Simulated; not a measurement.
# Be3P3Pd: what a guessed cell relaxes into

Aim: relax a trial structure of Be3P3Pd and see where it ends.

Computed with an electronic-structure code (DFT PBE, scalar-relativistic, plane waves, PAW, unless a step's input says otherwise).

## 1. The starting structure

The structure is cubic, space group Pm-3m (No. 221). Conventional cell: a = 4.556 Å, b = 4.556 Å, c = 4.556 Å, α = 90.00°, β = 90.00°, γ = 90.00°. Around Be (site symmetry 4/mmm) lie 4 P at 2.28 Å. P (site symmetry 4/mmm) is surrounded by 4 Be at 2.28 Å and 2 Pd at 2.28 Å. Pd (site symmetry m-3m) has 6 P at 2.28 Å as nearest neighbours.

Coordinates:

```xyz
7
Lattice="4.5561 0.0000 0.0000 0.0000 4.5561 0.0000 0.0000 0.0000 4.5561" Properties=species:S:1:pos:R:3 pbc="T T T"
Be    0.0000    2.2781    2.2781
Be    2.2781    0.0000    2.2781
Be    2.2781    2.2781    0.0000
P     2.2781    0.0000    0.0000
P     0.0000    2.2781    0.0000
P     0.0000    0.0000    2.2781
Pd    0.0000    0.0000    0.0000
```

Recipe of the guess: random cell by space group and Wyckoff sites (Pm-3m, No. 221). Lengths come from tabulated atomic sizes and are only a guess.

## 2. A first look at the guess

Contents of input.yaml:

```yaml
crystal:
  lattice:
    - [4.55614034, 0.0, 0.0]
    - [0.0, 4.55614034, 0.0]
    - [0.0, 0.0, 4.55614034]
  atoms:
    - { symbol: Be, position: [0.0, 0.5, 0.5] }
    - { symbol: Be, position: [0.5, 0.0, 0.5] }
    - { symbol: Be, position: [0.5, 0.5, 0.0] }
    - { symbol: P, position: [0.5, 0.0, 0.0] }
    - { symbol: P, position: [0.0, 0.5, 0.0] }
    - { symbol: P, position: [0.0, 0.0, 0.5] }
    - { symbol: Pd, position: [0.0, 0.0, 0.0] }
basis:
  ecutwfc: 420
kpoints:
  mp_grid: { grid: [4, 4, 4] }
hamiltonian:
  xc: pbe
scf:
  occupations: { method: gaussian, width: 0.1 }
  lower_state_search: "off"
output:
  forces: true
  stress: true
  eigenvalues: true
```

On the command line:

```
$ dft run input.yaml --threads 1 --pin off --max-ram 2048MiB --backend cpu --events-out ev --progress --plain --runs-dir out
```

The program printed, cut to the lines that bear on the results:

```text
Warning: RAYON_NUM_THREADS=1 ignored (pool sized by the plan → 1); use --threads N
[...]
Pseudopotentials: kind: paw
Pseudopotential: Be, paw, valence charge 2, recommended cutoff 420 eV (normal), Be.paw
Pseudopotential: P, paw, valence charge 5, recommended cutoff 420 eV (normal), P.paw
Pseudopotential: Pd, paw, valence charge 18, recommended cutoff 420 eV (normal), Pd.paw
Functional definition: PBE
[...]
Crystal: 7 atoms, lattice volume = 94.578 Å³
Basis set: ecut = 420 eV, 1839 PW (Γ), exchange–correlation on 64×64×64 points (8 copies of the dense FFT grid, shifted against one another)
Bands: 27, of which v1, the nominal top of the filled ones, is band 20 counted from 1 (19 counted from 0)
Symmetry: 48 space group operations
Space group: Pm-3m (ITA 221), of the structure as read, at distance tolerance 4.6e-5 Å
k-points: 10 of 64
[...]
SCF iter   1: F=—  HF=-9515.514160 eV  |F-HF|=—  |Δ(HF+E_count)|=         —  Δρ=4.70e-3  dr2=2.29e-2  ethr=1.77e-3  ⟨swp⟩=9.0  Hψ=1592  notcnv=0
[...]
SCF iter   6: F=-9515.510778 eV  HF=-9515.510778 eV  |F-HF|=5.55e-8  |Δ(HF+E_count)|=   3.93e-7  Δρ=8.45e-6  dr2=7.79e-8  ethr=2.56e-10  ⟨swp⟩=8.5  Hψ=1396  notcnv=0
[...]
SCF converged after 6 iterations
Free energy (F): -9515.510778 eV
[...]
E sigma→0 (E₀):  -9515.502204 eV
Entropy (-TS):   -0.017147 eV (-2.450 meV/atom)
Fermi energy:    9.411902 eV
[...]
--- Forces (eV/Å), atoms counted from 1 ---
  atom   1  Be     0.00000000     0.00000000     0.00000000
  atom   2  Be    -0.00000000    -0.00000000    -0.00000000
  atom   3  Be     0.00000000    -0.00000000    -0.00000000
  atom   4  P     -0.00000000     0.00000000     0.00000000
  atom   5  P      0.00000000     0.00000000     0.00000000
  atom   6  P      0.00000000    -0.00000000    -0.00000000
  atom   7  Pd    -0.00000000     0.00000000     0.00000000
[...]
--- Stress (GPa, compression-positive) ---
       16.289653       0.000000       0.000000
        0.000000      16.289653       0.000000
        0.000000       0.000000      16.289653
  P = ⅓ Tr σ = 16.2897 GPa (162.897 kbar)
--- Band table (eV; the first three rows and the last of 10) ---
  k-point 0: bands = ["-75.7188", "-41.5217", "-41.5217", "-41.5217", "-3.7694", "-0.7313", "-0.7313", "3.9210", "3.9210", "3.9210", "5.3942", "5.3942", "5.3942", "7.1617", "7.1617", "7.1617", "7.2371", "7.2371", "8.5844", "9.8876", "9.8876", "9.8876", "12.0600", "12.0600", "15.1099", [...]
[...]
```

It took 1.5 s on 1 thread of Arm Neoverse V2, shared host; peak memory 0.33 GiB.

Read-out: pressure 16.3 GPa, largest force 0.00 eV/Å, gap on this mesh none (metal). A cheap, loose relaxation comes first.

## 3. A loose first relaxation

input.yaml, as its differences from that of step 2:

```diff
@@ -26 +26,6 @@
   eigenvalues: true
+relax:
+  adjacent_minimum: "off"
+  f_tol: 0.04
+  max_steps: 70
+  cell: { stress_tol: 0.4 }
```

On the command line:

```
$ dft run input.yaml --threads 1 --pin off --max-ram 2048MiB --backend cpu --events-out ev --progress --plain --runs-dir out
```

The program printed:

```text
Warning: RAYON_NUM_THREADS=1 ignored (pool sized by the plan → 1); use --threads N
Engine: dft, aarch64-unknown-linux-gnu
Pseudopotentials: kind: paw
Pseudopotential: Be, paw, valence charge 2, recommended cutoff 420 eV (normal), Be.paw
Pseudopotential: P, paw, valence charge 5, recommended cutoff 420 eV (normal), P.paw
Pseudopotential: Pd, paw, valence charge 18, recommended cutoff 420 eV (normal), Pd.paw
Functional definition: PBE
  parameter kappa = 0.804
  parameter beta = 0.06672455060314922
  exchange = pbe_x(kappa = kappa, mu = beta*pi^2/3)
  correlation = pbe_c(beta = beta)
Crystal: 7 atoms, lattice volume = 94.578 Å³
Basis set: ecut = 420 eV, 1839 PW (Γ), exchange–correlation on 64×64×64 points (8 copies of the dense FFT grid, shifted against one another)
Bands: 27, of which v1, the nominal top of the filled ones, is band 20 counted from 1 (19 counted from 0)
Symmetry: 48 space group operations
Space group: Pm-3m (ITA 221), of the structure as read, at distance tolerance 4.6e-5 Å
k-points: 10 of 64
Non-local potential: Be, projectors of the file, l = 0: 2, l = 1: 2, l = 2: 1
Non-local potential: P, projectors of the file, l = 0: 2, l = 1: 2, l = 2: 2
Non-local potential: Pd, projectors of the file, l = 0: 2, l = 1: 2, l = 2: 2, l = 3: 1
PAW form: soft (Blöchl's): semilocal exchange-correlation on the pseudo side does not see the compensation charge
PAW one-centre angular grid: Be, 110 points (default); XC on 64 Gauss nodes
PAW one-centre angular grid: P, 110 points (default); XC on 64 Gauss nodes
PAW one-centre angular grid: Pd, 590 points (default); XC on 64 Gauss nodes
Initial density: superposition of atomic densities (neutral atoms: chi_scale 0, normalization atom), corrected by the library's trained network
Initial wavefunctions: pseudopotential atomic-orbital guess
Functional: x = pbe(κ = 0.804, μ = 0.2195149727645171), c = pbe(β = 0.06672455060314922)
SCF iter   1: F=—  HF=-9515.514159 eV  |F-HF|=—  |Δ(HF+E_count)|=         —  Δρ=4.70e-3  dr2=2.29e-2  ethr=1.77e-3  ⟨swp⟩=8.9  Hψ=1599  notcnv=0
preconditioner: auto → Kerker (q_TF=auto, 2.354 Å⁻¹)  [metal: Δε(μ)=0.094 eV  Ē_g=8.487 eV  σ=0.100 eV  W_gap=0.43  n_scr=18 (ndim 8)  ℏωp=21.3 eV  f_vac=0.000  D(μ)=3.47/eV (n_scr^D=26)]
SCF iter   2: F=—  HF=-9515.510740 eV  |F-HF|=—  |Δ(HF+E_count)|=   3.42e-3  Δρ=1.55e-3  dr2=1.50e-3  ethr=5.88e-5  ⟨swp⟩=2.3  Hψ=481  notcnv=0
SCF iter   3: F=—  HF=-9515.510824 eV  |F-HF|=—  |Δ(HF+E_count)|=   8.33e-5  Δρ=8.03e-4  dr2=4.60e-4  ethr=3.85e-6  ⟨swp⟩=2.5  Hψ=395  notcnv=0
SCF iter   4: F=—  HF=-9515.510922 eV  |F-HF|=—  |Δ(HF+E_count)|=   9.85e-5  Δρ=1.95e-4  dr2=5.93e-5  ethr=1.18e-6  ⟨swp⟩=2.0  Hψ=426  notcnv=0
SCF iter   5: F=—  HF=-9515.510777 eV  |F-HF|=—  |Δ(HF+E_count)|=   1.45e-4  Δρ=4.51e-5  dr2=4.37e-6  ethr=1.52e-7  ⟨swp⟩=2.4  Hψ=384  notcnv=0
SCF iter   6: F=-9515.510778 eV  HF=-9515.510778 eV  |F-HF|=5.61e-8  |Δ(HF+E_count)|=   3.91e-7  Δρ=8.45e-6  dr2=7.81e-8  ethr=2.56e-10  ⟨swp⟩=8.1  Hψ=1392  notcnv=0
SCF 1 converged in 6 iterations: F = -9515.510778 eV  dr2 = 7.81e-8
relax step   1: F+E_penalty+E_count = -9515.51077789 eV  Δ(F+E_penalty+E_count) = +0.000e0 eV  max|allowed force component| = 9.837e-30 eV/Å  Δτ_max = 0.0000 Å  P = +16.290 GPa  Ω = 94.578 Å³  (6 SCF iters, dr2 threshold 1.00e-7 eV, accepted)
Crystal: 7 atoms, lattice volume = 103.925 Å³
Basis set: ecut = 420 eV, 2007 PW (Γ), exchange–correlation on 64×64×64 points (8 copies of the dense FFT grid, shifted against one another)
Initial density: handed on by an earlier stage of this run
Initial wavefunctions: those handed on with the density
iter 1 solved again at ethr=1.21e-3 eV; its pass at ethr=3.10e-3 eV (dr2=4.73e-1 eV) is discarded
SCF iter   1: F=—  HF=-9516.158820 eV  |F-HF|=—  |Δ(HF+E_count)|=         —  Δρ=1.32e-2  dr2=4.85e-1  ethr=1.21e-3  ⟨swp⟩=1.2  Hψ=1550  notcnv=0
preconditioner: auto → Resta (q_TF=auto, 2.317 Å⁻¹)  ε∞=7.3  [insulator: Δε(μ)=0.233 eV  Ē_g=8.081 eV  σ=0.100 eV  W_gap=0.68  n_scr=26 (ndim 8)  ℏωp=20.3 eV  f_vac=0.000  D(μ)=2.12/eV (n_scr^D=18)  ε∞_Penn≈7.3]
SCF iter   2: F=—  HF=-9516.064186 eV  |F-HF|=—  |Δ(HF+E_count)|=   9.46e-2  Δρ=8.15e-3  dr2=5.18e-2  ethr=1.21e-3  ⟨swp⟩=2.4  Hψ=451  notcnv=0
SCF iter   3: F=—  HF=-9516.051749 eV  |F-HF|=—  |Δ(HF+E_count)|=   1.24e-2  Δρ=2.72e-3  dr2=1.54e-2  ethr=1.33e-4  ⟨swp⟩=2.5  Hψ=505  notcnv=0  defer=4
SCF iter   4: F=—  HF=-9516.047867 eV  |F-HF|=—  |Δ(HF+E_count)|=   3.88e-3  Δρ=1.36e-3  dr2=2.95e-3  ethr=3.95e-5  ⟨swp⟩=1.9  Hψ=339  notcnv=0  defer=4
SCF iter   5: F=—  HF=-9516.047017 eV  |F-HF|=—  |Δ(HF+E_count)|=   8.50e-4  Δρ=3.56e-4  dr2=1.99e-4  ethr=7.55e-6  ⟨swp⟩=2.3  Hψ=437  notcnv=0  defer=4
SCF iter   6: F=—  HF=-9516.047085 eV  |F-HF|=—  |Δ(HF+E_count)|=   6.84e-5  Δρ=6.26e-5  dr2=9.41e-6  ethr=5.10e-7  ⟨swp⟩=2.0  Hψ=439  notcnv=0  defer=4
SCF iter   7: F=-9516.047085 eV  HF=-9516.047085 eV  |F-HF|=4.28e-8  |Δ(HF+E_count)|=   1.71e-7  Δρ=1.44e-5  dr2=3.45e-7  ethr=1.79e-9  ⟨swp⟩=8.6  Hψ=1418  notcnv=0
SCF 2 converged in 7 iterations: F = -9516.047085 eV  dr2 = 3.45e-7
relax step   2: F+E_penalty+E_count = -9516.04708494 eV  Δ(F+E_penalty+E_count) = -5.363e-1 eV  max|allowed force component| = 1.352e-30 eV/Å  Δτ_max = 0.0000 Å  P = +3.163 GPa  Ω = 103.925 Å³  energy of the carried Pulay correction = -2.190e-3 eV  (7 SCF iters, dr2 threshold 7.00e-7 eV, accepted)
Crystal: 7 atoms, lattice volume = 106.458 Å³
Basis set: ecut = 420 eV, 2103 PW (Γ), exchange–correlation on 64×64×64 points (8 copies of the dense FFT grid, shifted against one another)
iter 1 solved again at ethr=7.80e-5 eV; its pass at ethr=3.10e-3 eV (dr2=3.04e-2 eV) is discarded
SCF iter   1: F=—  HF=-9516.081800 eV  |F-HF|=—  |Δ(HF+E_count)|=         —  Δρ=3.34e-3  dr2=3.17e-2  ethr=7.80e-5  ⟨swp⟩=1.6  Hψ=1473  notcnv=0
preconditioner: auto → Resta (q_TF=auto, 2.308 Å⁻¹)  ε∞=7.6  [insulator: Δε(μ)=0.246 eV  Ē_g=7.797 eV  σ=0.100 eV  W_gap=0.76  n_scr=26 (ndim 8)  ℏωp=20.0 eV  f_vac=0.000  D(μ)=2.60/eV (n_scr^D=18)  ε∞_Penn≈7.6]
SCF iter   2: F=—  HF=-9516.076098 eV  |F-HF|=—  |Δ(HF+E_count)|=   5.70e-3  Δρ=2.12e-3  dr2=3.49e-3  ethr=7.80e-5  ⟨swp⟩=2.0  Hψ=374  notcnv=0
SCF iter   3: F=—  HF=-9516.075315 eV  |F-HF|=—  |Δ(HF+E_count)|=   7.83e-4  Δρ=6.70e-4  dr2=9.12e-4  ethr=8.95e-6  ⟨swp⟩=2.4  Hψ=433  notcnv=0
SCF iter   4: F=—  HF=-9516.075062 eV  |F-HF|=—  |Δ(HF+E_count)|=   2.53e-4  Δρ=2.84e-4  dr2=1.20e-4  ethr=2.34e-6  ⟨swp⟩=2.3  Hψ=419  notcnv=0
SCF iter   5: F=—  HF=-9516.075223 eV  |F-HF|=—  |Δ(HF+E_count)|=   1.62e-4  Δρ=6.30e-5  dr2=7.67e-6  ethr=3.07e-7  ⟨swp⟩=2.3  Hψ=471  notcnv=0
SCF iter   6: F=-9516.075222 eV  HF=-9516.075222 eV  |F-HF|=3.24e-8  |Δ(HF+E_count)|=   1.10e-6  Δρ=1.28e-5  dr2=3.49e-7  ethr=1.79e-9  ⟨swp⟩=5.4  Hψ=1393  notcnv=0
SCF 3 converged in 6 iterations: F = -9516.075222 eV  dr2 = 3.49e-7
relax step   3: F+E_penalty+E_count = -9516.07522219 eV  Δ(F+E_penalty+E_count) = -2.814e-2 eV  max|allowed force component| = 6.198e-31 eV/Å  Δτ_max = 0.0000 Å  P = +0.519 GPa  Ω = 106.458 Å³  energy of the carried Pulay correction = -2.749e-3 eV  (6 SCF iters, dr2 threshold 7.00e-7 eV, accepted)
Crystal: 7 atoms, lattice volume = 106.998 Å³
iter 1 solved again at ethr=3.21e-6 eV; its pass at ethr=3.10e-3 eV (dr2=1.25e-3 eV) is discarded
SCF iter   1: F=—  HF=-9516.076042 eV  |F-HF|=—  |Δ(HF+E_count)|=         —  Δρ=7.09e-4  dr2=1.41e-3  ethr=3.21e-6  ⟨swp⟩=2.7  Hψ=1404  notcnv=0
preconditioner: auto → Resta (q_TF=auto, 2.306 Å⁻¹)  ε∞=7.7  [insulator: Δε(μ)=0.250 eV  Ē_g=7.732 eV  σ=0.100 eV  W_gap=0.80  n_scr=26 (ndim 8)  ℏωp=20.0 eV  f_vac=0.000  D(μ)=2.70/eV (n_scr^D=18)  ε∞_Penn≈7.7]
SCF iter   2: F=—  HF=-9516.075800 eV  |F-HF|=—  |Δ(HF+E_count)|=   2.42e-4  Δρ=4.53e-4  dr2=1.61e-4  ethr=3.21e-6  ⟨swp⟩=2.0  Hψ=363  notcnv=0
SCF iter   3: F=—  HF=-9516.075979 eV  |F-HF|=—  |Δ(HF+E_count)|=   1.79e-4  Δρ=1.42e-4  dr2=3.94e-5  ethr=4.13e-7  ⟨swp⟩=2.4  Hψ=414  notcnv=0
SCF iter   4: F=—  HF=-9516.075967 eV  |F-HF|=—  |Δ(HF+E_count)|=   1.13e-5  Δρ=5.48e-5  dr2=4.51e-6  ethr=1.01e-7  ⟨swp⟩=2.4  Hψ=431  notcnv=0
SCF iter   5: F=-9516.075966 eV  HF=-9516.075966 eV  |F-HF|=4.98e-8  |Δ(HF+E_count)|=   1.17e-6  Δρ=1.20e-5  dr2=3.31e-7  ethr=1.72e-9  ⟨swp⟩=6.9  Hψ=1218  notcnv=0
SCF 4 converged in 5 iterations: F = -9516.075966 eV  dr2 = 3.31e-7
relax step   4: F+E_penalty+E_count = -9516.07596607 eV  Δ(F+E_penalty+E_count) = -7.439e-4 eV  max|allowed force component| = 1.957e-30 eV/Å  Δτ_max = 0.0000 Å  P = -0.005 GPa  Ω = 106.998 Å³  energy of the carried Pulay correction = -2.866e-3 eV  (5 SCF iters, dr2 threshold 6.73e-7 eV, accepted)
Initial wavefunctions: pseudopotential atomic-orbital guess (no wavefunctions were taken with the density)
iter 1 solved again at ethr=1.53e-7 eV; its pass at ethr=3.10e-3 eV (dr2=5.97e-5 eV) is discarded
SCF iter   1: F=—  HF=-9516.079851 eV  |F-HF|=—  |Δ(HF+E_count)|=         —  Δρ=2.47e-4  dr2=3.13e-6  ethr=1.53e-7  ⟨swp⟩=3.8  Hψ=2313  notcnv=0
preconditioner: auto → Resta (q_TF=auto, 2.306 Å⁻¹)  ε∞=7.7  [insulator: Δε(μ)=0.252 eV  Ē_g=7.723 eV  σ=0.100 eV  W_gap=0.81  n_scr=26 (ndim 8)  ℏωp=20.0 eV  f_vac=0.000  D(μ)=2.73/eV (n_scr^D=18)  ε∞_Penn≈7.7]
SCF iter   2: F=—  HF=-9516.080262 eV  |F-HF|=—  |Δ(HF+E_count)|=   4.11e-4  Δρ=1.27e-4  dr2=9.33e-7  ethr=8.04e-9  ⟨swp⟩=2.2  Hψ=418  notcnv=0
SCF iter   3: F=—  HF=-9516.080326 eV  |F-HF|=—  |Δ(HF+E_count)|=   6.40e-5  Δρ=9.12e-6  dr2=1.16e-7  ethr=2.39e-9  ⟨swp⟩=2.0  Hψ=419  notcnv=0
SCF iter   4: F=—  HF=-9516.080326 eV  |F-HF|=—  |Δ(HF+E_count)|=   2.11e-8  Δρ=4.02e-6  dr2=2.05e-8  ethr=2.97e-10  ⟨swp⟩=2.2  Hψ=402  notcnv=0
SCF iter   5: F=—  HF=-9516.080326 eV  |F-HF|=—  |Δ(HF+E_count)|=   1.34e-8  Δρ=1.39e-6  dr2=6.65e-9  ethr=1.15e-11  ⟨swp⟩=6.8  Hψ=1147  notcnv=0
SCF iter   6: F=-9516.080326 eV  HF=-9516.080326 eV  |F-HF|=3.64e-12  |Δ(HF+E_count)|=  5.86e-10  Δρ=5.58e-7  dr2=6.62e-10  ethr=1.15e-11  ⟨swp⟩=4.0  Hψ=744  notcnv=0
SCF 5 converged in 6 iterations: F = -9516.080326 eV  dr2 = 6.62e-10
relax step   5: F+E_penalty+E_count = -9516.08032564 eV  Δ(F+E_penalty+E_count) = -4.360e-3 eV  max|allowed force component| = 8.822e-31 eV/Å  Δτ_max = 0.0000 Å  P = +0.052 GPa  Ω = 106.998 Å³  stress off target by 5.21e-2 GPa  SCF on the basis re-selected at this cell (its energy is not comparable with the rows above)  (6 SCF iters)
basis re-selected at this cell: Δ(F+E_penalty+E_count) = -4.360e-3 eV, ΔP = +0.057 GPa vs the last step (what re-selecting the basis moved, of the pressure what is left beyond the Pulay correction that the steps carried, after the strain that the cell walked since its last selection, with what the two solves' SCF thresholds leave and, on support functions, any second-order correction that the steps lacked; it is no measure of the basis error at this ecutwfc). This SCF's stress stands 5.21e-2 GPa from its target on what of the cell is left free (relax.cell.stress_tol is 4.00e-1 GPa) and its largest allowed force component is 8.82e-31 eV/Å (relax.f_tol is 4.00e-2 eV/Å): within both
SCF converged after 6 iterations
Free energy (F): -9516.080326 eV
Harris-Foulkes:  -9516.080326 eV  (|F-HF|=3.64e-12)
Internal energy: -9516.066697 eV  (E = F + TS)
E sigma→0 (E₀):  -9516.073512 eV
Entropy (-TS):   -0.013628 eV (-1.947 meV/atom)
Fermi energy:    7.947353 eV
--- Per-component energies (eV) ---
  E_band       = -302.310512
  E_kinetic    = 779.335020
  E_local      = -3992.979374  (includes V_loc(G=0)·N_el)
  E_nonlocal   = 330.841879
  E_hartree    = 1694.962516
  E_xc         = -409.526576
  E_vxc        = -452.840975  (∫ρ·V_xc dr)
  E_paw        = -5636.648485  (= ΣΔE_a)
  E_vpaw       = -356.592846  (= ΣTr[D̂ρ^β])
  E_aug_tail   = 0.000221  (compensation charges beyond the density's cutoff)
  E_ewald      = -2282.051899
  E_smearing   = -0.013628  (= −TS)
  E_closure    = 0.000000  (closes the sum)
  Σ components = -9516.080326   (vs F -9516.080326, Δ=0.00e0)
--- Forces (eV/Å), atoms counted from 1 ---
  atom   1  Be     0.00000000    -0.00000000    -0.00000000
  atom   2  Be     0.00000000    -0.00000000     0.00000000
  atom   3  Be    -0.00000000     0.00000000     0.00000000
  atom   4  P      0.00000000    -0.00000000     0.00000000
  atom   5  P      0.00000000    -0.00000000     0.00000000
  atom   6  P      0.00000000     0.00000000     0.00000000
  atom   7  Pd    -0.00000000     0.00000000    -0.00000000
  max |Σ_I F_I| component: 7.07e-31 eV/Å
--- Stress (GPa, compression-positive) ---
        0.052123       0.000000       0.000000
        0.000000       0.052123       0.000000
        0.000000       0.000000       0.052123
  P = ⅓ Tr σ = 0.0521 GPa (0.521 kbar)
--- Band table (eV; the first three rows and the last of 10) ---
  k-point 0: bands = ["-76.7876", "-42.5558", "-42.5558", "-42.5558", "-4.4671", "-1.7733", "-1.7733", "3.0031", "3.0031", "3.0031", "4.5663", "4.5663", "4.5663", "5.8557", "5.8557", "5.8557", "5.9061", "5.9061", "7.0365", "8.2569", "8.2569", "8.2569", "9.8956", "9.8956", "13.0848", "13.0848", "13.0848"]
  k-point 1: bands = ["-76.7876", "-42.5561", "-42.5557", "-42.5557", "-4.1802", "-2.0777", "-1.7480", "2.6302", "3.1103", "3.1103", "4.2241", "4.2241", "4.5776", "5.3087", "5.3356", "6.0146", "6.3236", "6.3236", "7.7380", "8.0098", "8.0098", "8.4224", "10.5610", "11.1628", "12.0368", "12.0368", "12.7042"]
  k-point 2: bands = ["-76.7875", "-42.5564", "-42.5557", "-42.5557", "-3.7300", "-2.5777", "-1.7220", "2.5735", "3.2555", "3.2555", "3.9393", "3.9393", "4.5097", "4.5890", "4.9550", "6.0271", "6.7392", "6.7392", "7.6534", "7.7582", "7.7582", "10.8144", "11.0041", "11.3998", "11.3998", "12.0065", "13.1135"]
  k-point 9: bands = ["-76.7875", "-42.5564", "-42.5564", "-42.5564", "-2.1547", "-2.1547", "-2.1547", "1.7823", "1.7823", "1.7823", "1.8547", "2.7928", "2.7928", "6.1068", "6.1263", "6.1263", "6.1263", "9.1914", "9.1914", "9.1914", "11.4285", "11.4285", "11.4285", "13.1920", "13.1920", "13.1920", "13.4123"]
--- Relaxed structure (4 steps of the walk, 4 accepted, 1 SCFs on fresh bases) ---
  F+E_penalty+E_count = -9516.08032564 eV   max|allowed force component| = 8.822e-31 eV/Å   (the final SCF, on the basis selected at the relaxed cell)
  cell:  # Å, volume = 106.9983 Å³
    - [4.747434135342285, 9.30866139787164e-34, -3.209883240645393e-35]
    - [9.30866139787164e-34, 4.747434135342285, -2.5679065925163143e-34]
    - [-3.209883240645393e-35, -2.5679065925163143e-34, 4.747434135342285]
  atoms:
    - { symbol: Be, position: [-1.2238485489122923e-33, 0.5, 0.5] }
    - { symbol: Be, position: [0.5, 8.051635190211322e-35, 0.5] }
    - { symbol: Be, position: [0.5, 0.5, -1.6103270380424555e-34] }
    - { symbol: P, position: [0.5, 8.051635190212384e-35, -1.6103270380424794e-34] }
    - { symbol: P, position: [-2.1256316902160663e-33, 0.5, -1.6103270380424796e-34] }
    - { symbol: P, position: [1.2882616304340119e-34, -5.958210040757165e-34, 0.5] }
    - { symbol: Pd, position: [5.797177336953002e-34, -1.4492943342382108e-34, -4.8309811141275e-35] }
```

It took 8.6 s on 1 thread of Arm Neoverse V2, shared host; peak memory 0.35 GiB.

Step by step:

```
step  energy from step 1 (eV/cell)  largest force component (eV/Å)  pressure (GPa)  volume (Å³)
   1                        0.0000                          0.0000           16.29        94.58
   2                       -0.5363                          0.0000            3.16       103.92
   3                       -0.5644                          0.0000            0.52       106.46
   4                       -0.5652                          0.0000           -0.01       107.00
   5                       -0.5695                          0.0000            0.05       107.00
```

Step 1 is the start. Step 5 repeats the geometry before it on a plane-wave basis chosen anew for that cell, so its energy need not be comparable with the rows above.

|  | before | after | change |
| --- | --- | --- | --- |
| a (Å) | 4.556 | 4.747 | +4.2 % |
| b (Å) | 4.556 | 4.747 | +4.2 % |
| c (Å) | 4.556 | 4.747 | +4.2 % |
| volume (Å³/atom) | 13.51 | 15.29 | +13.1 % |
| shortest distance (Å) | 2.278 | 2.374 | +4.2 % |
| space group (0.01 Å) | Pm-3m | Pm-3m | same |

Forces and stress were held to the start's 48 operations: a distortion of lower symmetry was not tested.

[end of part 1 of 2]
